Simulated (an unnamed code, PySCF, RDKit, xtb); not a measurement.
**Which structure has the formula CH6B2Si?**

Only the formula CH6B2Si is given. Aim: find the structure of lowest free energy at 298.15 K, then its properties.

The funnel: GFN2-xTB relaxations, single points with a density functional, relaxations at PBE0-D3(BJ)/pcseg-1, harmonic vibrations, and a last energy at a higher level. All values are calculated.

## (1) Drawing up candidates

All bonding patterns within simple valence rules are listed by program: one Lewis structure each, at most two rings and one unusual centre or charged pair. O–O, O–halogen and N–halogen bonds and N–N–N chains are not drawn. That gives 37 candidates.

c039 BB[SiH]=C; c045 CB1B[SiH2]1; c127 B/B=C/[SiH3]; c143 B/B=[SiH]\C; c158 B=BC[SiH3]; c210 BB1C[SiH2]1; c246 B[SiH2]B=C; c255 B/[SiH]=B/C; c281 BCB=[SiH2]; c344 BBC=[SiH2]; c355 C[SiH]1BB1; c363 C=BB[SiH3]; c391 B/C=B\[SiH3]; c415 B/B=C\[SiH3]; c503 B[Si](B)=C; c507 B=[SiH]BC; c543 B=C[SiH2]B; c572 B/B=[SiH]/C; c583 [SiH3]C1BB1; c585 B/C=[SiH]\B; c677 B=CB[SiH3]; c692 B1CB[SiH2]1; c740 B/[SiH]=B\C; c743 CBB=[SiH2]; c751 B/C=[SiH]/B; c816 B[Si@@H]1BC1; c860 B=[Si](B)C; c865 B=[SiH]CB; c872 [SiH3]B1BC1; c879 C/B=B\[SiH3]; c891 B[C@@H]1B[SiH2]1; c894 B=B[SiH2]C; c907 B1B[SiH2]C1; c913 B/C=B/[SiH3]; c929 C/B=B/[SiH3]; c940 BC(B)=[SiH2]; c945 B=C(B)[SiH3].

Candidates are built by distance geometry, with a force field where one applies, in up to four conformers (letters a to d). 1 start with atoms placed at random is added, to find patterns that the rules miss.

## (2) First filter: tight binding

All 45 starts are relaxed the same way. One of them, c929a (enumerated, embedded by distance geometry and UFF), in full:

Input file start.xyz:

```xyz
10
c929a
C     -2.204152    -1.141121     2.499973
B     -2.544421     1.046932     1.969235
B     -1.830913    -0.312194     1.519015
Si    -1.339680     1.666367     0.141992
H     -1.171146    -1.044224     2.467497
H     -2.682113    -0.191784     2.854627
H     -2.597161    -1.418574     1.490443
H     -0.732366     0.441155    -0.324667
H     -2.781830     1.509085     0.119671
H     -0.914861     2.010507     1.459202
```

Command:

```bash
$ xtb start.xyz --gfn 2 --opt
```

What it wrote, cut to the lines that bear on the results:

```text
* xtb version 6.7.1
[...]
          :  # basis functions                  28          :
[...]
          :  # electrons                        20          :
[...]
          :  Hamiltonian                  GFN2-xTB          :
[...]
          :  net charge                          0          :
          :  unpaired electrons                  0          :
[...]
   *** convergence criteria satisfied after 24 iterations ***
[...]
   *** GEOMETRY OPTIMIZATION CONVERGED AFTER 44 ITERATIONS ***
[...]
   *** convergence criteria satisfied after 3 iterations ***
[...]
         ::                     SUMMARY                     ::
         :::::::::::::::::::::::::::::::::::::::::::::::::::::
         :: total energy              -9.250842762937 Eh    ::
         :: gradient norm              0.000291534588 Eh/a0 ::
         :: HOMO-LUMO gap              0.141419511553 eV    ::
         ::.................................................::
         :: SCC energy                -9.380050168349 Eh    ::
         :: -> isotropic ES            0.029264090177 Eh    ::
         :: -> anisotropic ES          0.001871174622 Eh    ::
         :: -> anisotropic XC         -0.001855128016 Eh    ::
         :: -> dispersion             -0.004945131109 Eh    ::
         :: repulsion energy           0.129207405412 Eh    ::
         :: add. restraining           0.000000000000 Eh    ::
         :: total charge               0.000000000000 e     ::
         :::::::::::::::::::::::::::::::::::::::::::::::::::::
[...]
        10        1.8781           -0.3131683              -8.5217 (HOMO)
        11        0.1219           -0.3079712              -8.3803 (LUMO)
[...]
          | TOTAL ENERGY               -9.250842762937 Eh   |
          | GRADIENT NORM               0.000291534588 Eh/α |
          | HOMO-LUMO GAP               0.141419511553 eV   |
           -------------------------------------------------
[...]
```

## (3) Distinct minima at GFN2-xTB

40 of the 45 relaxations converged; 5 ended on a minimum already found. 35 distinct structures remain, the lowest 22 here:

| label | start | SMILES after | spin | energy (kcal/mol) | note |
| --- | --- | --- | --- | --- | --- |
| c940a | drawn | BC(B)=[SiH2] | singlet | 0.0 |  |
| c913a | drawn | [BH2][CH]1[BH2][SiH]1 ‡ | singlet | 8.0 | bonds changed |
| c415a | drawn | B/C=B\[SiH3] | singlet | 9.7 | bonds changed |
| c391a | drawn | B/C=B\[SiH3] | singlet | 9.7 |  |
| c281a | drawn | [BH]1[CH2][BH2][SiH]1 ‡ | singlet | 10.4 | bonds changed |
| c677a | drawn | [SiH3][BH]1[BH][CH]1 ‡ | singlet | 12.6 | bonds changed |
| c585a | drawn | B/C=[SiH]\B | singlet | 13.4 |  |
| c751a | drawn | B/C=[SiH]/B | singlet | 13.8 |  |
| c865c | drawn | B[C@@H]1B[SiH2]1 | singlet | 14.1 | bonds changed |
| c344a | drawn | BBC=[SiH2] | singlet | 17.3 |  |
| c344b | drawn | BBC=[SiH2] | singlet | 17.6 |  |
| c692a | drawn | B1CB[SiH2]1 | singlet | 17.7 |  |
| c907a | drawn | B1B[SiH2]C1 | singlet | 18.8 |  |
| c583a | drawn | [SiH3]C1BB1 | singlet | 20.4 |  |
| c879a | drawn | [CH3][B][BH][SiH2] ‡ | singlet | 22.9 | bonds changed |
| c045a | drawn | CB1B[SiH2]1 | singlet | 22.9 |  |
| c543a | drawn | B=C[SiH2]B | singlet | 24.8 |  |
| c355a | drawn | C[SiH]1BB1 | singlet | 24.8 |  |
| c543b | drawn | [BH2]1[B]2[CH2][SiH2]12 ‡ | singlet | 25.0 | bonds changed |
| c743b | drawn | CBB=[SiH2] | singlet | 26.0 |  |
| c572a | drawn | B/B=[SiH]/C | singlet | 26.1 |  |
| c210a | drawn | BB1C[SiH2]1 | singlet | 26.3 |  |

‡ marks the bonded skeleton alone, with all bonds drawn single: no Lewis structure was assigned that passes a check against the bond lengths.

## (4) Second filter: single points

A choice of the minima (the low ones first, few conformers of a pattern, up to a cap) and the lowest that fell apart get a single point at r2SCAN-D4/def2-SVP on the tight-binding geometry, and one at HF/STO-3G for comparison. The lowest singlets are also tried as triplets at the same geometry (label ending in t). Within 25 kcal/mol but not screened, among others: c543a, c355a. The first, c940a:

Input file input.yaml:

```yaml
crystal:
  periodic: [false, false, false]
  atoms:
    - {symbol: C, position_ang: [0.406814, 2.113601, 0.615848]}
    - {symbol: B, position_ang: [-0.072683, 3.369707, 1.353638]}
    - {symbol: B, position_ang: [1.244317, 1.035059, 1.313908]}
    - {symbol: Si, position_ang: [-0.025677, 1.898597, -1.117004]}
    - {symbol: H, position_ang: [-0.719287, 4.194885, 0.813824]}
    - {symbol: H, position_ang: [0.199289, 3.529448, 2.482790]}
    - {symbol: H, position_ang: [1.606551, 0.068510, 0.744006]}
    - {symbol: H, position_ang: [1.541505, 1.157894, 2.441109]}
    - {symbol: H, position_ang: [-0.810399, 2.823225, -1.940528]}
    - {symbol: H, position_ang: [0.342773, 0.766062, -1.971976]}
basis:
  gaussian:
    orbitals: def2-SVP
total_charge: 0
hamiltonian:
  xc: {name: r2SCAN}
  dispersion: d4
scf:
  lower_state_search: off
```

Command:

```bash
$ dft run input.yaml --threads 1 --pin off --max-ram 2610MiB --events-out events.jsonl --progress --plain --runs-dir runs
```

What it wrote, cut to the lines that bear on the results:

```text
Warning: RAYON_NUM_THREADS=1 ignored (pool sized by the plan → 1); use --threads N
Functional definition: r2SCAN
  name "r2SCAN"
[...]
1010 factors; their error is unknown
[...]
mean field -10355.74359764 eV, -380.5665578380 hartree, gradient 6.0e-6 eV, S^2 0.000000; 0 other end points of the search recorded, 0 dependent functions left out
reference -10355.74360869 eV, -380.5665582442 hartree; 18, 18 occupied and 72, 72 virtual orbitals, 1010 factors
Total energy: -10355.79322872 eV, -380.5683817466 hartree
Checks for a lower state left out: stability, starts, cluster_reference, orbital_swaps, neighbouring_geometries, increment
```

Wall time 5.4 s (1 thread of AMD EPYC (Zen 3), shared host).

Relative energies in kcal/mol, each column from its lowest structure that stays in one piece:

| label | SMILES | spin | GFN2-xTB | HF/STO-3G | r2SCAN-D4/def2-SVP |
| --- | --- | --- | --- | --- | --- |
| c677a | [SiH3][BH]1[BH][CH]1 ‡ | singlet | 12.6 | 16.5 | 0.0 |
| c415a | B/C=B\[SiH3] | singlet | 9.7 | 6.1 | 6.3 |
| c391a | B/C=B\[SiH3] | singlet | 9.7 | 6.3 | 7.3 |
| c692a | B1CB[SiH2]1 | singlet | 17.7 | 0.0 | 10.0 |
| c879a | [CH3][B][BH][SiH2] ‡ | singlet | 22.9 | 48.2 | 11.1 |
| c865c | B[C@@H]1B[SiH2]1 | singlet | 14.1 | 18.6 | 12.1 |
| c045a | CB1B[SiH2]1 | singlet | 22.9 | 49.6 | 12.7 |
| c940a | BC(B)=[SiH2] | singlet | 0.0 | 15.4 | 14.1 |
| c907a | B1B[SiH2]C1 | singlet | 18.8 | 18.0 | 14.7 |
| c583a | [SiH3]C1BB1 | singlet | 20.4 | 20.7 | 22.9 |
| c344a | BBC=[SiH2] | singlet | 17.3 | 35.2 | 26.1 |
| c585a | B/C=[SiH]\B | singlet | 13.4 | 31.5 | 26.7 |
| c751a | B/C=[SiH]/B | singlet | 13.8 | 31.5 | 27.1 |
| c344b | BBC=[SiH2] | singlet | 17.6 | 36.6 | 27.4 |
| c281a | [BH]1[CH2][BH2][SiH]1 ‡ | singlet | 10.4 | 33.9 | 30.0 |
| c913a | [BH2][CH]1[BH2][SiH]1 ‡ | singlet | 8.0 | 28.5 | 32.0 |
| c415at | B/C=B\[SiH3] | triplet | – | – | 89.1 |
| c677at | [SiH3][BH]1[BH][CH]1 ‡ | triplet | – | – | 102.3 |
| c894a | [B][B][SiH][CH3].[H][H] ‡ | singlet | 118.6 | 223.6 | 156.0 |

‡ marks the bonded skeleton alone, with all bonds drawn single: no Lewis structure was assigned that passes a check against the bond lengths.

Measured from c677a, GFN2-xTB misplaces c913a by 37 kcal/mol against r2SCAN-D4/def2-SVP, so minima dropped on its energies alone could hide the lowest isomer.

## (5) Refinement at PBE0-D3(BJ)/pcseg-1

6 candidates are relaxed at PBE0-D3(BJ)/pcseg-1 (chosen among the lowest in one piece). The first, c677a:

Input file input.yaml:

```yaml
crystal:
  periodic: [false, false, false]
  atoms:
    - {symbol: C, position_ang: [-2.238749, 2.002228, 1.936305]}
    - {symbol: B, position_ang: [-2.215666, 1.427878, 0.663961]}
    - {symbol: B, position_ang: [-1.858246, 0.576406, 2.262281]}
    - {symbol: Si, position_ang: [-1.572063, -1.048341, 1.114273]}
    - {symbol: H, position_ang: [-2.276224, 1.260154, -0.473393]}
    - {symbol: H, position_ang: [-2.384697, 2.854375, 2.560893]}
    - {symbol: H, position_ang: [-1.685922, 0.296662, 3.390997]}
    - {symbol: H, position_ang: [-0.432004, -1.018963, 0.179840]}
    - {symbol: H, position_ang: [-1.250958, -2.187536, 1.997021]}
    - {symbol: H, position_ang: [-2.711638, -1.552717, 0.326899]}
basis:
  gaussian:
    orbitals: pcseg-1.json
relax:
  f_tol: 0.003
scf:
  lower_state_search: "off"
hamiltonian:
  xc: {name: PBE0}
  dispersion: d3bj
```

The basis set pcseg-1 is read from a file made from the Basis Set Exchange's data (not shown).

Command:

```bash
$ dft run input.yaml --threads 1 --pin off --max-ram 2610MiB --events-out events.jsonl --progress --plain --runs-dir runs
```

What it wrote, cut to the lines that bear on the results:

```text
Warning: RAYON_NUM_THREADS=1 ignored (pool sized by the plan → 1); use --threads N
[...]
Functional definition: PBE0
  name "PBE0"
[...]
1008 factors; integrals over basis functions are off by at most 4.1e-4 eV
[...]
mean field -10355.44737474 eV, -380.5556718473 hartree, gradient 2.4e-6 eV, S^2 0.000000; 0 other end points of the search recorded, 0 dependent functions left out
[...]
Atom 6 at    -1.611713     0.058822     3.424283 Å, force     0.000443     0.000350    -0.000755 eV/Å
Atom 7 at    -0.426512    -0.900958     0.070253 Å, force     0.000927     0.000242    -0.000383 eV/Å
Atom 8 at    -1.300570    -1.985188     2.027853 Å, force    -0.000520    -0.000378     0.000360 eV/Å
Atom 9 at    -2.797772    -1.455308     0.230808 Å, force    -0.000655     0.000003    -0.000458 eV/Å
Dipole moment:     0.022557    -0.096526    -0.037487 e Å
Checks for a lower state left out: stability, starts, cluster_reference, orbital_swaps, neighbouring_geometries, increment
```

Run time: 81 s. Hardware: 1 thread of AMD EPYC (Zen 3), shared host.

Energy change by step (eV): 0.0000, -0.1637, -0.2012, -0.2154, -0.2421, -0.2661, -0.2755, -0.2771, -0.2776, -0.2775, -0.2777.

After the run. Bond lengths: C1–B2 1.425 Å, C1–B3 1.439 Å, B2–B3 1.703 Å, B2–Si4 2.199 Å, B2–H5 1.194 Å, C1–H6 1.081 Å, B3–H7 1.192 Å, Si4–H8 1.491 Å, Si4–H9 1.491 Å, Si4–H10 1.491 Å. Some angles: C1–B2–B3 53.9°, C1–B2–Si4 121.7°, B3–B2–Si4 67.8°, B2–C1–B3 73.0°, C1–B3–B2 53.1°, C1–B2–H5 149.2°, B3–B2–H5 156.8°, Si4–B2–H5 89.1°, B2–C1–H6 144.9°, B3–C1–H6 142.1°.

## (6) Ranking at PBE0-D3(BJ)/pcseg-1

| label | spin | r2SCAN-D4/def2-SVP (kcal/mol) | PBE0-D3(BJ)/pcseg-1, relaxed (kcal/mol) | time | note |
| --- | --- | --- | --- | --- | --- |
| c415a | singlet | 6.3 | 0.0 | 2.6 min | H-bridged |
| c391a | singlet | 7.3 | 0.0 | 3.2 min | same minimum as c415a |
| c677a | singlet | 0.0 | 9.9 | 81 s | rearranged to [CH]1[BH]2[SiH3][BH]12 ‡ |
| c692a | singlet | 10.0 | 19.2 | 74 s |  |
| c865c | singlet | 12.1 | 22.0 | 2.7 min |  |
| c879a | singlet | 11.1 | 23.5 | 2.5 min |  |

‡ marks the bonded skeleton alone, with all bonds drawn single: no Lewis structure was assigned that passes a check against the bond lengths.

c415a: Bond lengths: C1–B2 1.431 Å, C1–B3 1.443 Å, B2–B3 1.721 Å, B3–Si4 1.999 Å, B2–H5 1.191 Å, B3–H6 1.322 Å, C1–H7 1.080 Å, Si4–H8 1.495 Å, Si4–H9 1.492 Å, Si4–H10 1.495 Å. Some angles: C1–B2–B3 53.5°, B2–C1–B3 73.6°, C1–B3–B2 52.9°, C1–B3–Si4 147.7°, B2–B3–Si4 159.4°, C1–B2–H5 152.2°, B3–B2–H5 154.2°, B2–C1–H7 144.8°, B3–C1–H7 141.6°, C1–B3–H6 103.5°. H6 bridges B3 and B2 (1.322 and 1.350 Å).

c391a: Bond lengths: C1–B2 1.431 Å, C1–B3 1.443 Å, B2–B3 1.721 Å, B3–Si4 1.999 Å, B2–H5 1.191 Å, B3–H6 1.322 Å, C1–H7 1.080 Å, Si4–H8 1.496 Å, Si4–H9 1.495 Å, Si4–H10 1.492 Å. Some angles: C1–B2–B3 53.5°, B2–C1–B3 73.6°, C1–B3–B2 52.9°, C1–B3–Si4 147.6°, B2–B3–Si4 159.5°, C1–B2–H5 152.2°, B3–B2–H5 154.2°, B2–C1–H7 144.8°, B3–C1–H7 141.6°, C1–B3–H6 103.5°. H6 bridges B3 and B2 (1.322 and 1.350 Å).

c677a: Bond lengths: C1–B2 1.425 Å, C1–B3 1.439 Å, B2–B3 1.703 Å, B2–Si4 2.199 Å, B2–H5 1.194 Å, C1–H6 1.081 Å, B3–H7 1.192 Å, Si4–H8 1.491 Å, Si4–H9 1.491 Å, Si4–H10 1.491 Å. Some angles: C1–B2–B3 53.9°, C1–B2–Si4 121.7°, B3–B2–Si4 67.8°, B2–C1–B3 73.0°, C1–B3–B2 53.1°, C1–B2–H5 149.2°, B3–B2–H5 156.8°, Si4–B2–H5 89.1°, B2–C1–H6 144.9°, B3–C1–H6 142.1°.

c692a: Bond lengths: C1–B2 1.560 Å, C1–B3 1.560 Å, B2–Si4 2.026 Å, B3–Si4 2.026 Å, B2–H5 1.200 Å, C1–H6 1.116 Å, C1–H7 1.094 Å, B3–H8 1.200 Å, Si4–H9 1.495 Å, Si4–H10 1.490 Å. Some angles: C1–B2–Si4 94.5°, B2–C1–B3 88.6°, C1–B3–Si4 94.5°, B2–Si4–B3 65.0°, C1–B2–H5 126.6°, Si4–B2–H5 135.6°, B2–C1–H6 100.3°, B2–C1–H7 125.8°, B3–C1–H6 100.4°, B3–C1–H7 125.8°.

## (7) Harmonic analysis of the finalists

The lowest few in one piece go on as finalists (c865c, c879a drop out). Harmonic vibrations at PBE0-D3(BJ)/pcseg-1 test each finalist and give the zero-point energy and the thermal terms. The first, c415a:

Input file input.yaml:

```yaml
crystal:
  periodic: [false, false, false]
  atoms:
    - {symbol: C, position_ang: [0.796159, 0.975419, 1.657811]}
    - {symbol: B, position_ang: [1.802815, 1.987558, 1.750471]}
    - {symbol: B, position_ang: [0.477798, 1.960619, 0.652567]}
    - {symbol: Si, position_ang: [-0.748432, 2.540414, -0.815857]}
    - {symbol: H, position_ang: [2.787221, 2.453779, 2.232618]}
    - {symbol: H, position_ang: [1.436625, 2.861212, 0.788587]}
    - {symbol: H, position_ang: [0.446945, 0.037858, 2.064150]}
    - {symbol: H, position_ang: [0.001661, 2.673406, -2.102715]}
    - {symbol: H, position_ang: [-1.850455, 1.552592, -1.004827]}
    - {symbol: H, position_ang: [-1.348832, 3.873445, -0.501440]}
basis:
  gaussian:
    orbitals: pcseg-1.json
magnetization:
  spin_polarized: false
hamiltonian:
  xc: pbe0
  dispersion: d3bj
scf:
  lower_state_search: "off"
phonons: {}
```

The basis set pcseg-1 is read from a file made from the Basis Set Exchange's data (not shown).

Command:

```bash
$ dft run input.yaml --threads 1 --pin off --max-ram 2610MiB --events-out events.jsonl --progress --plain --runs-dir runs
```

What it wrote, cut to the lines that bear on the results:

```text
Warning: RAYON_NUM_THREADS=1 ignored (pool sized by the plan → 1); use --threads N
[... 2 set-up lines as earlier in the session ...]
[...]
1012 factors; integrals over basis functions are off by at most 2.8e-4 eV
[...]
mean field -10356.17073778 eV, -380.5822549489 hartree, gradient 2.4e-6 eV, S^2 0.000000; 0 other end points of the search recorded, 0 dependent functions left out
[...]
Atom 9 at    -1.348832     3.873445    -0.501440 Å, force    -0.000137     0.000115    -0.000265 eV/Å
Dipole moment:     0.080096     0.072027     0.013742 e Å
Vibrations: 53.82 191.34 215.36 430.67 536.68 582.46 661.89 729.06 790.08 886.73 905.36 941.70 943.62 955.55 980.94 1218.84 1476.84 1640.65 2190.97 2233.28 2235.48 2254.01 2755.42 3346.28 cm⁻¹, zero-point energy 1.807506 eV
Checks for a lower state left out: stability, starts, cluster_reference, orbital_swaps, neighbouring_geometries, increment
```

Run time: 6.5 min. Hardware: 1 thread of AMD EPYC (Zen 3), shared host.

## (8) c677a is a saddle point: moving off it

The lowest mode of c677a is imaginary, 52i cm⁻¹. The structure is pushed 0.25 Å along it and relaxed again.

Input file input.yaml:

```yaml
crystal:
  periodic: [false, false, false]
  atoms:
    - {symbol: C, position_ang: [-2.183651, 2.003394, 1.972432]}
    - {symbol: B, position_ang: [-2.138648, 1.160441, 0.820618]}
    - {symbol: B, position_ang: [-1.929884, 0.662685, 2.455191]}
    - {symbol: Si, position_ang: [-1.590471, -0.964709, 0.990300]}
    - {symbol: H, position_ang: [-2.253009, 1.016551, -0.348925]}
    - {symbol: H, position_ang: [-2.398910, 3.000426, 2.331790]}
    - {symbol: H, position_ang: [-1.809134, 0.006938, 3.436203]}
    - {symbol: H, position_ang: [-0.539339, -0.867147, -0.091477]}
    - {symbol: H, position_ang: [-1.069092, -1.930282, 2.002958]}
    - {symbol: H, position_ang: [-2.863536, -1.538949, 0.399818]}
basis:
  gaussian:
    orbitals: pcseg-1.json
hamiltonian:
  xc: pbe0
  dispersion: d3bj
scf:
  lower_state_search: off
relax:
  f_tol: 0.003
```

The basis set pcseg-1 is read from a file made from the Basis Set Exchange's data (not shown).

Command:

```bash
$ dft run input.yaml --threads 1 --pin off --max-ram 2610MiB --events-out events.jsonl --progress --plain --runs-dir runs
```

What it wrote, cut to the lines that bear on the results:

```text
Warning: RAYON_NUM_THREADS=1 ignored (pool sized by the plan → 1); use --threads N
[...]
[... 2 set-up lines as earlier in the session ...]
[...]
1012 factors; integrals over basis functions are off by at most 4.6e-4 eV
[...]
mean field -10355.70770698 eV, -380.5652388808 hartree, gradient 6.1e-7 eV, S^2 0.000000; 0 other end points of the search recorded, 0 dependent functions left out
[...]
Atom 6 at    -2.169658    -0.129119     3.342075 Å, force    -0.000036     0.000099     0.000237 eV/Å
Atom 7 at    -0.748841    -0.932709    -0.260159 Å, force     0.000049     0.000334    -0.000373 eV/Å
Atom 8 at    -0.778307    -1.714663     1.981863 Å, force     0.000221    -0.000238     0.000150 eV/Å
Atom 9 at    -2.855643    -1.683990     0.707776 Å, force    -0.000357    -0.000210    -0.000060 eV/Å
Dipole moment:    -0.007507    -0.111986    -0.039161 e Å
Checks for a lower state left out: stability, starts, cluster_reference, orbital_swaps, neighbouring_geometries, increment
```

Wall time 2.4 min (1 thread of AMD EPYC (Zen 3), shared host).

The energy changes by -0.09 kcal/mol.

## (9) Thermal terms of the finalists

At 298.15 K and 1 atm, ideal gas, rigid rotor and harmonic oscillator:

| label | SMILES | spin | point group | lowest mode (cm⁻¹) | zero-point (kcal/mol) | G − E (kcal/mol) |
| --- | --- | --- | --- | --- | --- | --- |
| c415a | [SiH3][B]12[H][BH]1[CH]2 ‡ | singlet | Cs | 54 | 41.7 | 23.4 |
| c677a | [CH]1[BH]2[SiH3][BH]12 ‡ | singlet | Cs | 54 | 41.0 | 22.8 |
| c692a | B1CB[SiH2]1 | singlet | Cs | 103i | 41.4 | 24.3 |

‡ marks the bonded skeleton alone, with all bonds drawn single: no Lewis structure was assigned that passes a check against the bond lengths.

c692a keeps an imaginary mode, so the thermal terms were not taken at a true minimum.

## (10) The final energy

Each finalist gets a single point at CCSD(T)/def2-SVP + MP2/def2-TZVPP - MP2/def2-SVP.

c415a, CCSD(T)/def2-SVP:

Input file input.yaml:

```yaml
basis:
  gaussian:
    orbitals: def2-SVP
crystal:
  periodic: [false, false, false]
  atoms:
    - {symbol: C, position_ang: [0.796159, 0.975419, 1.657811]}
    - {symbol: B, position_ang: [1.802815, 1.987558, 1.750471]}
    - {symbol: B, position_ang: [0.477798, 1.960619, 0.652567]}
    - {symbol: Si, position_ang: [-0.748432, 2.540414, -0.815857]}
    - {symbol: H, position_ang: [2.787221, 2.453779, 2.232618]}
    - {symbol: H, position_ang: [1.436625, 2.861212, 0.788587]}
    - {symbol: H, position_ang: [0.446945, 0.037858, 2.064150]}
    - {symbol: H, position_ang: [0.001661, 2.673406, -2.102715]}
    - {symbol: H, position_ang: [-1.850455, 1.552592, -1.004827]}
    - {symbol: H, position_ang: [-1.348832, 3.873445, -0.501440]}
correlation:
  method: ccsd_t
  frozen_orbitals: {B: 1, Si: 5, H: 0, C: 1}
```

Command:

```bash
$ dft run input.yaml --threads 1 --pin off --max-ram 2610MiB --events-out events.jsonl --progress --plain --runs-dir runs
```

What it wrote, cut to the lines that bear on the results:

```text
Warning: RAYON_NUM_THREADS=1 ignored (pool sized by the plan → 1); use --threads N
Functional definition: HF
  name "HF"
[...]
909 factors; integrals over basis functions are off by at most 1.2e-3 eV
[...]
mean field -10325.52215113 eV, -379.4559401639 hartree, gradient 4.5e-6 eV, S^2 0.000000; 0 other end points of the search recorded, 0 dependent functions left out
8 core orbitals not correlated: weight in the atoms' cores, before any rotation towards them, 1.000 or more for the frozen orbitals, at most 0.000 for the correlated occupied ones
reference -10325.52215113 eV, -379.4559401639 hartree; 10, 10 occupied and 72, 72 virtual orbitals, 909 factors
second order -11.13125134 eV of doubles, -0.00000000 eV of singles
cycle   1  -12.04682062 eV  change   -9.2e-1 eV  update   8.6e-2
[...]
cycle   9  -12.50884031 eV  change    4.6e-6 eV  update   9.8e-6
perturbative correction -0.47149677 eV, -0.0173271867 hartree
Total energy: -10338.50248821 eV, -379.9329587532 hartree
```

Run time: 19 s. Hardware: 1 thread of AMD EPYC (Zen 3), shared host.

(Part 1 of 2 ends here.)
